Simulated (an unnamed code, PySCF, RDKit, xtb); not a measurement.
# Which structure has the formula B2SiH3F?

Task: start from the formula B2SiH3F, draw up candidate structures, narrow them down in stages, and characterise the one that lies lowest at 298.15 K.

Plan: many cheap relaxations first (GFN2-xTB), then density-functional screening, relaxation at B3LYP/6-31G*, vibrations and a final energy. The numbers are computed, not measured.

8 further runs of the same task are left out: 8 set aside as unsound or not needed.

### 1 Candidates

A program enumerates the bonding patterns with one Lewis structure each (two rings at most, one unusual centre or charged pair), with their diastereomers. O–O, O–halogen and N–halogen bonds and N–N–N chains are not drawn. That gives 38 candidates.

c004 FB1B[SiH2]1; c057 F[B@@H-]1[B+][SiH2]1; c068 B=[BH-][SiH+]F; c083 B=[Si@H-]([BH+])F; c108 BB(F)[SiH] (triplet); c115 B[Si]BF (triplet); c117 F[Si@@H]1[B+][BH2-]1; c167 F/B=B/[SiH3]; c183 F[SiH]1BB1; c192 B=B[SiH2]F; c281 F[Si+]1B[BH2-]1; c305 FB1[BH2-][SiH+]1; c358 [B][SiH2]BF (triplet); c365 [B+]=[Si@H-](B)F; c370 B=[Si+][BH2-]F; c431 [BH3-]/[Si+]=B\F; c488 F/B=[BH-]\[SiH2+]; c497 F[B@@H-]1B[SiH+]1; c515 B/B=[SiH]\F; c589 [B+]=[BH-][SiH2]F; c619 FBB=[SiH2]; c653 B/[SiH]=B\F; c669 B=[B-](F)[SiH2+]; c745 B/B=[SiH]/F; c754 [BH3-]/[Si+]=B/F; c765 B=[Si](B)F; c796 [B][SiH2]BF; c801 F/B=B\[SiH3]; c838 F/B=[BH-]/[SiH2+]; c854 [B+]=[B-](F)[SiH3]; c900 B=[SiH]BF; c922 FBB[SiH]; c926 B/[SiH]=B/F; c930 BB[Si]F; c943 B[Si]BF; c956 FBB[SiH] (triplet); c965 BB[Si]F (triplet); c988 BB(F)[SiH].

Candidates are built by distance geometry, with a force field where one applies, in up to four conformers (letters a to d). 10 starts with atoms placed at random are added, to find patterns that the rules miss.

### 2 First filter: tight binding

All 68 starts are relaxed the same way. One of them, c988a (enumerated, embedded by distance geometry and UFF), in full:

The input, start.xyz:

```xyz
7
c988a
B     -1.419496     0.516200    -2.323314
B     -1.639514     0.810808    -0.720620
F     -2.789168     1.556288    -0.303364
Si    -0.397704     0.217579     0.601656
H     -0.445192    -0.099885    -2.674501
H     -2.173425     0.926224    -3.111424
H      0.939783     0.771619     0.321412
```

Started as:

```console
$ xtb start.xyz --gfn 2 --opt
```

Log (excerpt; [...] marks lines left out):

```text
* xtb version 6.7.1
[...]
          :  # basis functions                  25          :
[...]
          :  # electrons                        20          :
[...]
          :  Hamiltonian                  GFN2-xTB          :
[...]
          :  net charge                          0          :
          :  unpaired electrons                  0          :
[...]
   *** convergence criteria satisfied after 18 iterations ***
[...]
   *** GEOMETRY OPTIMIZATION CONVERGED AFTER 25 ITERATIONS ***
[...]
   *** convergence criteria satisfied after 3 iterations ***
[...]
         ::                     SUMMARY                     ::
         :::::::::::::::::::::::::::::::::::::::::::::::::::::
         :: total energy             -10.396390056717 Eh    ::
         :: gradient norm              0.000329566078 Eh/a0 ::
         :: HOMO-LUMO gap              1.273461718925 eV    ::
         ::.................................................::
         :: SCC energy               -10.463577344554 Eh    ::
         :: -> isotropic ES            0.060695969467 Eh    ::
         :: -> anisotropic ES          0.004463806213 Eh    ::
         :: -> anisotropic XC         -0.012734612397 Eh    ::
         :: -> dispersion             -0.003280892446 Eh    ::
         :: repulsion energy           0.067187287837 Eh    ::
         :: add. restraining           0.000000000000 Eh    ::
         :: total charge              -0.000000000000 e     ::
         :::::::::::::::::::::::::::::::::::::::::::::::::::::
[...]
        10        2.0000           -0.3100291              -8.4363 (HOMO)
        11                         -0.2632302              -7.1629 (LUMO)
[...]
     #   Z          covCN         q      C6AA      α(0)
     1   5 B        2.843     0.140    19.137     7.305
     2   5 B        2.641     0.173    19.057     7.365
     3   9 F        0.727    -0.355    12.976     4.254
     4  14 Si       1.879     0.351   186.379    29.014
     5   1 H        0.935    -0.156     7.974     4.415
     6   1 H        0.937    -0.106     5.767     3.755
     7   1 H        0.916    -0.047     4.029     3.139
[...]
     #   Z sym  total        # sym  WBO       # sym  WBO       # sym  WBO
 ---------------------------------------------------------------------------
     1   5 B    3.350 --     2 B    1.058     6 H    0.971     5 H    0.970
                             4 Si   0.338
     2   5 B    3.492 --     4 Si   1.407     1 B    1.058     3 F    0.923
     3   9 F    1.033 --     2 B    0.923
     4  14 Si   2.746 --     2 B    1.407     7 H    0.897     1 B    0.338
     5   1 H    0.976 --     1 B    0.970
     6   1 H    0.988 --     1 B    0.971
     7   1 H    0.997 --     4 Si   0.897
 ---------------------------------------------------------------------------
[...]
molecular dipole:
                 x           y           z       tot (Debye)
 q only:        1.315      -0.322       0.806
   full:        1.427      -0.308       0.975       4.461
molecular quadrupole (traceless):
[...]
          | TOTAL ENERGY              -10.396390056717 Eh   |
          | GRADIENT NORM               0.000329566078 Eh/α |
          | HOMO-LUMO GAP               1.273461718925 eV   |
           -------------------------------------------------
[...]
```

### 3 The minima found

68 of the 68 relaxations converged; 29 ended on a minimum already found. 39 distinct structures remain, the lowest 22 here:

```tsv
label	start	SMILES after	spin	energy (kcal/mol)	note
c943b	drawn	B[Si]BF	singlet	0.0	
c943a	drawn	B[Si]BF	singlet	0.2	
c183a	drawn	F[SiH]1BB1	singlet	1.4	
c745a	drawn	[BH][BH][SiH][F] ‡	singlet	3.1	bonds changed
c068b	drawn	[BH][BH][SiH][F] ‡	singlet	3.1	
c730	random and drawn	BB=[SiH]F	singlet	3.8	
c068a	drawn	[BH][BH][SiH][F] ‡	singlet	4.5	
c922b	drawn	FBB[SiH]	singlet	6.8	
c838a	drawn	[F][B][BH][SiH2] ‡	singlet	8.3	
c669a	drawn	[F][B][BH][SiH2] ‡	singlet	8.3	bonds changed
c488a	drawn and random	[F][B][BH][SiH2] ‡	singlet	8.3	
c930c	drawn	BB[Si]F	singlet	8.5	
c930b	drawn	BB[Si]F	singlet	8.6	
c369	random and drawn	FBB[SiH]	singlet	9.6	
c922a	drawn	FBB[SiH]	singlet	10.3	
c057a	drawn	FBB=[SiH2]	singlet	16.1	bonds changed
c115b	drawn	B[Si]BF	triplet	19.1	
c765b	drawn	B=[Si](B)F	singlet	21.5	
c582	random and drawn	BB(F)[SiH]	singlet	22.1	
c305a	drawn	[F][B]1[BH2][SiH]1 ‡	singlet	26.9	
c965d	drawn	BB[Si]F	triplet	27.7	
c900b	drawn	B=[SiH]BF	singlet	28.4
```

‡ marks the bonded skeleton alone, with all bonds drawn single: no Lewis structure was assigned that passes a check against the bond lengths.

GFN2-xTB has no spin polarisation, so it can't rank spin states and is rough for open shells.

### 4 Second filter: single points

A choice of the minima (the low ones first, few conformers of a pattern, up to a cap) and the lowest that fell apart get a single point at r2SCAN-D4/def2-SVP on the tight-binding geometry, and one at HF/STO-3G for comparison. The lowest singlets are also tried as triplets at the same geometry (label ending in t). Within 25 kcal/mol but not screened, among others: c068a, c922a, c582. The first, c943b:

The input, input.yaml:

```yaml
crystal:
  periodic: [false, false, false]
  atoms:
    - {symbol: B, position_ang: [-0.120820, -0.666674, -0.173318]}
    - {symbol: B, position_ang: [1.839756, 1.968785, 1.633844]}
    - {symbol: F, position_ang: [3.146235, 1.718538, 1.878674]}
    - {symbol: Si, position_ang: [0.828752, 0.655115, 0.725405]}
    - {symbol: H, position_ang: [-1.260216, -0.521601, -0.419721]}
    - {symbol: H, position_ang: [0.399114, -1.665807, -0.509625]}
    - {symbol: H, position_ang: [1.457695, 3.014013, 2.028374]}
basis:
  gaussian: {orbitals: def2-SVP}
hamiltonian: {xc: {name: r2SCAN}, dispersion: d4}
scf: {lower_state_search: off}
output: {orbitals: {seedname: orbitals}}
```

Started as:

```console
$ dft run input.yaml --threads 1 --pin off --max-ram 2610MiB --events-out events.jsonl --progress --plain --runs-dir runs
```

Log (excerpt; [...] marks lines left out):

```text
Warning: RAYON_NUM_THREADS=1 ignored (pool sized by the plan → 1); use --threads N
Functional definition: r2SCAN
  name "r2SCAN"
[...]
826 factors; their error is unknown
[...]
mean field -11985.35788421 eV, -440.4537782774 hartree, gradient 6.0e-6 eV, S^2 0.000000; 0 other end points of the search recorded, 0 dependent functions left out
reference -11985.35789365 eV, -440.4537786243 hartree; 18, 18 occupied and 57, 57 virtual orbitals, 826 factors
Total energy: -11985.38499270 eV, -440.4547744961 hartree
Checks for a lower state left out: stability, starts, cluster_reference, orbital_swaps, neighbouring_geometries, increment
```

It took 5.5 s on 1 thread of Intel Xeon at 2.50GHz (Skylake/Cascade Lake), shared host; peak memory 0.11 GiB.

Relative energies in kcal/mol, each column from its lowest structure that stays in one piece:

```tsv
label	SMILES	spin	GFN2-xTB	HF/STO-3G	r2SCAN-D4/def2-SVP
c669a	[F][B][BH][SiH2] ‡	singlet	8.3	5.4	0.0
c838a	[F][B][BH][SiH2] ‡	singlet	8.3	5.7	0.1
c488a	[F][B][BH][SiH2] ‡	singlet	8.3	5.9	0.4
c745a	[BH][BH][SiH][F] ‡	singlet	3.1	41.7	13.5
c068b	[BH][BH][SiH][F] ‡	singlet	3.1	42.3	14.3
c183a	F[SiH]1BB1	singlet	1.4	44.5	14.4
c943b	B[Si]BF	singlet	0.0	5.1	20.1
c943a	B[Si]BF	singlet	0.2	5.6	20.4
c057a	FBB=[SiH2]	singlet	16.1	18.8	21.1
c115b	B[Si]BF	triplet	19.1	0.0	23.8
c922b	FBB[SiH]	singlet	6.8	28.7	27.9
c369	FBB[SiH]	singlet	9.6	28.0	28.7
c930c	BB[Si]F	singlet	8.5	16.8	29.2
c730	BB=[SiH]F	singlet	3.8	46.3	29.9
c669at	[F][B][BH][SiH2] ‡	triplet	–	–	37.8
c765b	B=[Si](B)F	singlet	21.5	55.8	39.5
c930b	BB[Si]F	singlet	8.6	58.6	41.2
c827	[BH2][SiH].[B][F] ‡	singlet	77.3	101.3	90.6
```

‡ marks the bonded skeleton alone, with all bonds drawn single: no Lewis structure was assigned that passes a check against the bond lengths.

Measured from c669a, GFN2-xTB misplaces c930b by 41 kcal/mol against r2SCAN-D4/def2-SVP, so minima dropped on its energies alone could hide the lowest isomer.

### 5 Refinement at B3LYP/6-31G*

6 candidates are relaxed at B3LYP/6-31G* (chosen among the lowest in one piece). The first, c669a:

The input, input.yaml:

```yaml
crystal:
  periodic: [false, false, false]
  atoms:
    - {symbol: B, position_ang: [-2.033062, 0.496211, -1.315201]}
    - {symbol: B, position_ang: [-2.214798, 1.692565, -0.425596]}
    - {symbol: F, position_ang: [-2.153137, 2.733656, 0.352428]}
    - {symbol: Si, position_ang: [-0.209814, 0.163254, -1.574084]}
    - {symbol: H, position_ang: [-2.814068, -0.213644, -1.839447]}
    - {symbol: H, position_ang: [0.436737, -0.894581, -2.379377]}
    - {symbol: H, position_ang: [0.970299, 0.876354, -1.040746]}
basis:
  gaussian:
    orbitals: 6-31G_st_-spherical.json
hamiltonian:
  xc: {name: B3LYP}
scf:
  lower_state_search: off
relax:
  f_tol: 0.003
```

The basis set 6-31G* is read from a file made from the Basis Set Exchange's data (not shown).

Started as:

```console
$ dft run input.yaml --threads 1 --pin off --max-ram 2610MiB --events-out events.jsonl --progress --plain --runs-dir runs
```

Log (excerpt; [...] marks lines left out):

```text
Warning: RAYON_NUM_THREADS=1 ignored (pool sized by the plan → 1); use --threads N
[...]
Functional definition: B3LYP
  name "B3LYP"
[...]
734 factors; integrals over basis functions are off by at most 4.6e-4 eV
[...]
mean field -11994.81284198 eV, -440.8012415667 hartree, gradient 1.9e-6 eV, S^2 0.000000; 0 other end points of the search recorded, 0 dependent functions left out
[...]
reference -11994.81306578 eV, -440.8012497910 hartree; 18, 18 occupied and 48, 48 virtual orbitals, 734 factors
relax step   1: F+E_penalty+E_count = -11994.81284198 eV  Δ(F+E_penalty+E_count) = +0.000e0 eV  max|allowed force component| = 1.753e0 eV/Å  Δτ_max = 0.0000 Å  (15 SCF iters, accepted)
[...]
relax step   3: F+E_penalty+E_count = -11994.93273954 eV  Δ(F+E_penalty+E_count) = -1.747e-2 eV  max|allowed force component| = 8.326e-2 eV/Å  Δτ_max = 0.0506 Å  (22 SCF iters, accepted)
[...]
relax step  11: F+E_penalty+E_count = -11994.95122187 eV  Δ(F+E_penalty+E_count) = -2.950e-6 eV  max|allowed force component| = 1.208e-3 eV/Å  Δτ_max = 0.0007 Å  (13 SCF iters, accepted)
Total energy: -11994.95144228 eV, -440.8063350337 hartree
Atom 0 at    -2.098979     0.398322    -1.390183 Å, force     0.000664     0.000624     0.000466 eV/Å
Atom 1 at    -2.053852     1.632986    -0.467079 Å, force    -0.000035    -0.000661    -0.000511 eV/Å
Atom 2 at    -1.844026     2.646694     0.289903 Å, force     0.000175     0.001208     0.000902 eV/Å
Atom 3 at    -0.253176     0.182815    -1.561159 Å, force    -0.001192     0.000076     0.000042 eV/Å
Atom 4 at    -2.971468    -0.247328    -1.868367 Å, force    -0.000738    -0.000922    -0.000669 eV/Å
Atom 5 at     0.486508    -0.849312    -2.336927 Å, force     0.000773    -0.000243    -0.000193 eV/Å
Atom 6 at     0.717150     1.089639    -0.888211 Å, force     0.000353    -0.000082    -0.000037 eV/Å
Dipole moment:     0.072103     0.195554     0.145865 e Å
Checks for a lower state left out: stability, starts, cluster_reference, orbital_swaps, neighbouring_geometries, increment
```

Run time: 68 s. Hardware: 1 thread of Intel Xeon at 2.50GHz (Skylake/Cascade Lake), shared host; peak memory 0.13 GiB.

Energy change by step (eV): 0.0000, -0.1024, -0.1199, -0.1318, -0.1368, -0.1358, -0.1379, -0.1382, -0.1383, -0.1384, -0.1384.

After the run. Bond lengths: B1–B2 1.542 Å, B2–F3 1.282 Å, B1–Si4 1.866 Å, B1–H5 1.186 Å, Si4–H6 1.488 Å, Si4–H7 1.489 Å. Angles: B1–B2–F3 172.3°, B2–B1–Si4 96.8°, B2–B1–H5 134.3°, Si4–B1–H5 128.9°, B1–Si4–H6 128.3°, B1–Si4–H7 122.2°, H6–Si4–H7 109.5°.

### 6 The relaxed candidates

```tsv
label	spin	r2SCAN-D4/def2-SVP (kcal/mol)	B3LYP/6-31G*, relaxed (kcal/mol)	time	note
c669a	singlet	0.0	0.0	68 s	
c838a	singlet	0.1	0.0	63 s	same minimum as c669a
c488a	singlet	0.4	0.0	62 s	same minimum as c669a
c183a	singlet	14.4	9.7	84 s	
c745a	singlet	13.5	10.9	53 s	
c068b	singlet	14.3	10.9	71 s	same minimum as c745a
```

c669a: Bond lengths: B1–B2 1.542 Å, B2–F3 1.282 Å, B1–Si4 1.866 Å, B1–H5 1.186 Å, Si4–H6 1.488 Å, Si4–H7 1.489 Å. Angles: B1–B2–F3 172.3°, B2–B1–Si4 96.8°, B2–B1–H5 134.3°, Si4–B1–H5 128.9°, B1–Si4–H6 128.3°, B1–Si4–H7 122.2°, H6–Si4–H7 109.5°.

c838a: Bond lengths: B1–B2 1.542 Å, B1–F3 1.282 Å, B2–Si4 1.866 Å, B2–H5 1.186 Å, Si4–H6 1.488 Å, Si4–H7 1.489 Å. Angles: B1–B2–Si4 96.8°, B2–B1–F3 172.3°, B1–B2–H5 134.3°, Si4–B2–H5 128.9°, B2–Si4–H6 128.3°, B2–Si4–H7 122.2°, H6–Si4–H7 109.5°.

c488a: Bond lengths: B1–B2 1.542 Å, B1–F3 1.282 Å, B2–Si4 1.866 Å, B2–H5 1.186 Å, Si4–H6 1.488 Å, Si4–H7 1.489 Å. Angles: B1–B2–Si4 96.8°, B2–B1–F3 172.3°, B1–B2–H5 134.3°, Si4–B2–H5 128.8°, B2–Si4–H6 128.3°, B2–Si4–H7 122.2°, H6–Si4–H7 109.5°.

c183a: Bond lengths: B1–B2 1.512 Å, B1–Si4 1.885 Å, F3–Si4 1.615 Å, Si4–H5 1.485 Å, B1–H6 1.186 Å, B2–H7 1.181 Å. Angles: B2–B1–Si4 86.9°, B1–Si4–F3 124.6°, B1–B2–H7 168.1°, B2–B1–H6 149.7°, Si4–B1–H6 123.4°, B1–Si4–H5 130.1°, F3–Si4–H5 105.3°. A long bond or contact: B2–Si4 2.352 Å.

### 7 Are they minima? Harmonic frequencies

The lowest few in one piece go on as finalists. Harmonic vibrations at B3LYP/6-31G* test each finalist and give the zero-point energy and the thermal terms. The first, c669a:

The input, input.yaml:

```yaml
crystal:
  periodic: [false, false, false]
  atoms:
    - {symbol: B, position_ang: [-2.098979, 0.398322, -1.390183]}
    - {symbol: B, position_ang: [-2.053852, 1.632986, -0.467079]}
    - {symbol: F, position_ang: [-1.844026, 2.646694, 0.289903]}
    - {symbol: Si, position_ang: [-0.253176, 0.182815, -1.561159]}
    - {symbol: H, position_ang: [-2.971468, -0.247328, -1.868367]}
    - {symbol: H, position_ang: [0.486508, -0.849312, -2.336927]}
    - {symbol: H, position_ang: [0.717150, 1.089639, -0.888211]}
basis:
  gaussian: {orbitals: 6-31G_st_-spherical.json}
total_charge: 0
hamiltonian: {xc: {name: B3LYP}}
scf: {lower_state_search: "off"}
phonons: {}
```

The basis set 6-31G* is read from a file made from the Basis Set Exchange's data (not shown).

Started as:

```console
$ dft run input.yaml --threads 1 --pin off --max-ram 2610MiB --events-out events.jsonl --progress --plain --runs-dir runs
```

Log (excerpt; [...] marks lines left out):

```text
Warning: RAYON_NUM_THREADS=1 ignored (pool sized by the plan → 1); use --threads N
[... 2 set-up lines as earlier in the session ...]
[...]
735 factors; integrals over basis functions are off by at most 4.8e-4 eV
[...]
mean field -11994.95123187 eV, -440.8063273012 hartree, gradient 2.5e-6 eV, S^2 0.000000; 0 other end points of the search recorded, 0 dependent functions left out
[...]
reference -11994.95145186 eV, -440.8063353857 hartree; 18, 18 occupied and 48, 48 virtual orbitals, 735 factors
[...]
735 factors; integrals over basis functions are off by at most 4.8e-4 eV
mean field -11994.95112696 eV, -440.8063234460 hartree, gradient 2.4e-6 eV, S^2 0.000000; 0 other end points of the search recorded, 0 dependent functions left out
[...]
reference -11994.95134694 eV, -440.8063315299 hartree; 18, 18 occupied and 48, 48 virtual orbitals, 735 factors
[...]
735 factors; integrals over basis functions are off by at most 4.8e-4 eV
[...]
Total energy: -11994.95145186 eV, -440.8063353857 hartree
Atom 0 at    -2.098979     0.398322    -1.390183 Å, force     0.000676     0.000620     0.000462 eV/Å
Atom 1 at    -2.053852     1.632986    -0.467079 Å, force    -0.000013    -0.000683    -0.000524 eV/Å
Atom 2 at    -1.844026     2.646694     0.289903 Å, force     0.000182     0.001212     0.000903 eV/Å
Atom 3 at    -0.253176     0.182815    -1.561159 Å, force    -0.001238     0.000058     0.000029 eV/Å
Atom 4 at    -2.971468    -0.247328    -1.868367 Å, force    -0.000750    -0.000921    -0.000669 eV/Å
Atom 5 at     0.486508    -0.849312    -2.336927 Å, force     0.000770    -0.000246    -0.000196 eV/Å
Atom 6 at     0.717150     1.089639    -0.888211 Å, force     0.000374    -0.000039    -0.000006 eV/Å
Dipole moment:     0.072104     0.195553     0.145863 e Å
Vibrations: 106.04 224.43 388.08 388.59 481.97 544.14 663.20 727.91 814.34 912.44 988.00 1615.15 2235.00 2252.59 2731.80 cm⁻¹, zero-point energy 0.934449 eV
Checks for a lower state left out: stability, starts, cluster_reference, orbital_swaps, neighbouring_geometries, increment
```

It took 2.7 min on 1 thread of Intel Xeon at 2.50GHz (Skylake/Cascade Lake), shared host; peak memory 0.15 GiB.

### 8 Zero-point energy and free-energy terms

At 298.15 K and 1 atm, ideal gas, rigid rotor and harmonic oscillator:

```tsv
label	SMILES	spin	point group	lowest mode (cm⁻¹)	zero-point (kcal/mol)	G − E (kcal/mol)
c669a	[F][B][BH][SiH2] ‡	singlet	Cs	106	21.5	3.7
c183a	F[SiH]1BB1	singlet	Cs	46	21.7	3.4
c745a	[BH][BH][SiH][F] ‡	singlet	Cs	29	21.6	2.9
```

‡ marks the bonded skeleton alone, with all bonds drawn single: no Lewis structure was assigned that passes a check against the bond lengths.

### 9 Energies at the top level

Single points at CCSD(T)/def2-TZVP on the refined geometries decide the order.

c669a, CCSD(T)/def2-TZVP:

input.yaml, as its differences from that of step 7:

```diff
@@ -11,6 +11,6 @@
 basis:
-  gaussian: {orbitals: 6-31G_st_-spherical.json}
-total_charge: 0
-hamiltonian: {xc: {name: B3LYP}}
-scf: {lower_state_search: "off"}
-phonons: {}
+  gaussian:
+    orbitals: def2-TZVP
+correlation:
+  method: ccsd_t
+  frozen_orbitals: {B: 1, H: 0, Si: 5, F: 1}
```

Started as:

```console
$ dft run input.yaml --threads 1 --pin off --max-ram 2610MiB --events-out events.jsonl --progress --plain --runs-dir runs
```

Log (excerpt; [...] marks lines left out):

```text
Warning: RAYON_NUM_THREADS=1 ignored (pool sized by the plan → 1); use --threads N
Functional definition: HF
  name "HF"
[...]
972 factors; integrals over basis functions are off by at most 8.3e-4 eV
[...]
mean field -11959.68809075 eV, -439.5104307672 hartree, gradient 1.3e-6 eV, S^2 0.000000; 0 other end points of the search recorded, 0 dependent functions left out; unrestricted orbitals would lower it
8 core orbitals not correlated: weight in the atoms' cores, before any rotation towards them, 1.000 or more for the frozen orbitals, at most 0.000 for the correlated occupied ones
reference -11959.68809075 eV, -439.5104307672 hartree; 10, 10 occupied and 130, 130 virtual orbitals, 972 factors
second order -15.18138523 eV of doubles, -0.00000000 eV of singles
cycle   1  -15.52432651 eV  change   -3.4e-1 eV  update   1.0e-1
[...]
cycle  10  -16.05110641 eV  change    5.2e-6 eV  update   1.9e-5
perturbative correction -0.71630700 eV, -0.0263237967 hartree
Total energy: -11976.45550416 eV, -440.1266218446 hartree
```

Wall time 48 s (1 thread of Intel Xeon at 2.50GHz (Skylake/Cascade Lake), shared host); peak memory 0.95 GiB.

### 10 c183a at CCSD(T)/def2-TZVP

The input, input.yaml:

```yaml
basis:
  gaussian: {orbitals: def2-TZVP}
crystal:
  periodic: [false, false, false]
  atoms:
    - {symbol: B, position_ang: [-0.251537, 0.989774, -1.815313]}
    - {symbol: B, position_ang: [-0.049455, 1.178097, -0.328286]}
    - {symbol: F, position_ang: [-3.043269, -0.184956, -2.483025]}
    - {symbol: Si, position_ang: [-1.965380, 0.327720, -1.394796]}
    - {symbol: H, position_ang: [-2.626607, 0.154709, -0.076630]}
    - {symbol: H, position_ang: [0.161293, 1.077479, -2.923311]}
    - {symbol: H, position_ang: [-0.118198, 1.235465, 0.848836]}
magnetization: {spin_polarized: false}
correlation: {method: ccsd_t, frozen_orbitals: {B: 1, H: 0, Si: 5, F: 1}}
```

Started as:

```console
$ dft run input.yaml --threads 1 --pin off --max-ram 2610MiB --events-out events.jsonl --progress --plain --runs-dir runs
```

Log (excerpt; [...] marks lines left out):

```text
Warning: RAYON_NUM_THREADS=1 ignored (pool sized by the plan → 1); use --threads N
[... 2 set-up lines as earlier in the session ...]
[...]
966 factors; integrals over basis functions are off by at most 9.3e-4 eV
[...]
mean field -11959.47403888 eV, -439.5025645063 hartree, gradient 2.2e-6 eV, S^2 0.000000; 0 other end points of the search recorded, 0 dependent functions left out
8 core orbitals not correlated: weight in the atoms' cores, before any rotation towards them, 1.000 or more for the frozen orbitals, at most 0.000 for the correlated occupied ones
reference -11959.47403888 eV, -439.5025645063 hartree; 10, 10 occupied and 130, 130 virtual orbitals, 966 factors
second order -15.23896596 eV of doubles, -0.00000000 eV of singles
cycle   1  -15.56132233 eV  change   -3.2e-1 eV  update   1.0e-1
[...]
cycle  12  -16.08299679 eV  change   -1.0e-5 eV  update   9.7e-6
perturbative correction -0.70456664 eV, -0.0258923463 hartree
Total energy: -11976.26160231 eV, -440.1194960831 hartree
```

It took 52 s on 1 thread of Intel Xeon at 2.50GHz (Skylake/Cascade Lake), shared host; peak memory 0.95 GiB.

For c669a, c745a the log finds that unrestricted Hartree-Fock orbitals lie lower, a sign to watch the closed-shell reference there.

(Continued in part 2 of 2.)
